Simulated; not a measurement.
This script for an atomisation energy of C₃H₄O, SMILES [CH2]C([CH2])=O with the program, Python API holds a mistake.

Script `tae_c3h4o.py`:
```python
"""Atomisation energy of C3H4O at the given geometry."""

from collections import Counter
import logging
import sys

import dft as az
from ase import Atoms

logging.basicConfig(stream=sys.stdout, format="%(levelname)s %(message)s")
logger = logging.getLogger("run")
logger.setLevel(logging.INFO)


def energy_of(molecule, charge=0, unpaired=0):
    calc = molecule.basis(gaussian="def2-TZVPP").functional("r2SCAN")
    if charge:
        calc = calc.charge(charge)
    if unpaired:
        calc = calc.spin("collinear", total=unpaired)
    report = calc.run().report
    if report["published_state_doubts"]:
        print("  doubts:", report["published_state_doubts"])
    return report["free_energy_ev"]

atoms = Atoms(["C", "C", "C", "O", "H", "H", "H", "H"], positions=[
    (1.0307, -0.5706, 0.1765),
    (0.0348, 0.4923, -0.1525),
    (-1.4257, 0.2041, -0.0629),
    (0.4135, 1.6004, -0.4958),
    (1.6666, -0.2447, 1.0261),
    (1.6662, -0.7821, -0.7088),
    (-1.6932, -0.6184, -0.7588),
    (-1.6928, -0.0809, 0.9762),
])
geometry = az.Crystal.molecule_from_ase(atoms)

# Hund ground states
unpaired = {"C": 2, "O": 2, "H": 1}
counts = Counter(site.symbol for site in geometry.cartesian_sites)
atom_energy = {s: energy_of(az.Crystal.molecule().atom(s, (0, 0, 0)), 0, unpaired[s]) for s in counts}
whole = energy_of(geometry, 0, 2)
for s, e in atom_energy.items():
    logger.info(f"{s:2s} x{counts[s]}  {e:14.5f} eV")
logger.info(f"C3H4O: {whole:.5f} eV")
split = sum(counts[s] * e for s, e in atom_energy.items()) - whole
logger.info(f"atomisation energy (no zero-point term): {96.485332 * split:.1f} kJ/mol, {split / sum(counts.values()):.3f} eV an atom")
```

Output of `python tae_c3h4o.py`:
```text
Traceback (most recent call last):
  File "tae_c3h4o.py", line 41, in <module>
    atom_energy = {s: energy_of(az.Crystal.molecule().atom(s, (0, 0, 0)), 0, unpaired[s]) for s in counts}
                      ~~~~~~~~~^^^^^^^^^^^^^^^^^^^^^^^^^^^^^^^^^^^^^^^^^^^^^^^^^^^^^^^^^^
  File "tae_c3h4o.py", line 16, in energy_of
    calc = molecule.basis(gaussian="def2-TZVPP").functional("r2SCAN")
           ^^^^^^^^^^^^^^
AttributeError: 'Crystal' object has no attribute 'basis'
```

What is wrong, and how is it mended?

The fault: settings are called on the crystal, without .calculation(). Mended:

```diff
--- before
+++ after
@@ -15,3 +15,3 @@
 def energy_of(molecule, charge=0, unpaired=0):
-    calc = molecule.basis(gaussian="def2-TZVPP").functional("r2SCAN")
+    calc = molecule.calculation().basis(gaussian="def2-TZVPP").functional("r2SCAN")
     if charge:
```

The mended script runs so:

```console
$ python tae_c3h4o.py
INFO C  x3     -1029.48623 eV
INFO O  x1     -2042.44896 eV
INFO H  x4       -13.60370 eV
INFO C3H4O: -5218.01572 eV
INFO atomisation energy (no zero-point term): 3154.4 kJ/mol, 4.087 eV an atom
```

Reading the output:
- Total energies depend on the basis set; only differences at equal settings carry meaning.
- The geometry is a force-field or estimated start, not a minimum of this method, and the basis set is short of its limit. All parts are taken at fixed geometry, without zero-point energy.
- The run takes the species as open-shell (spin multiplicity 3), which needn't be its ground state.
- Run time: 4.8 s on 1 thread of AMD EPYC 9B45 (Zen 5) (shared host), peak memory 0.32 GiB.
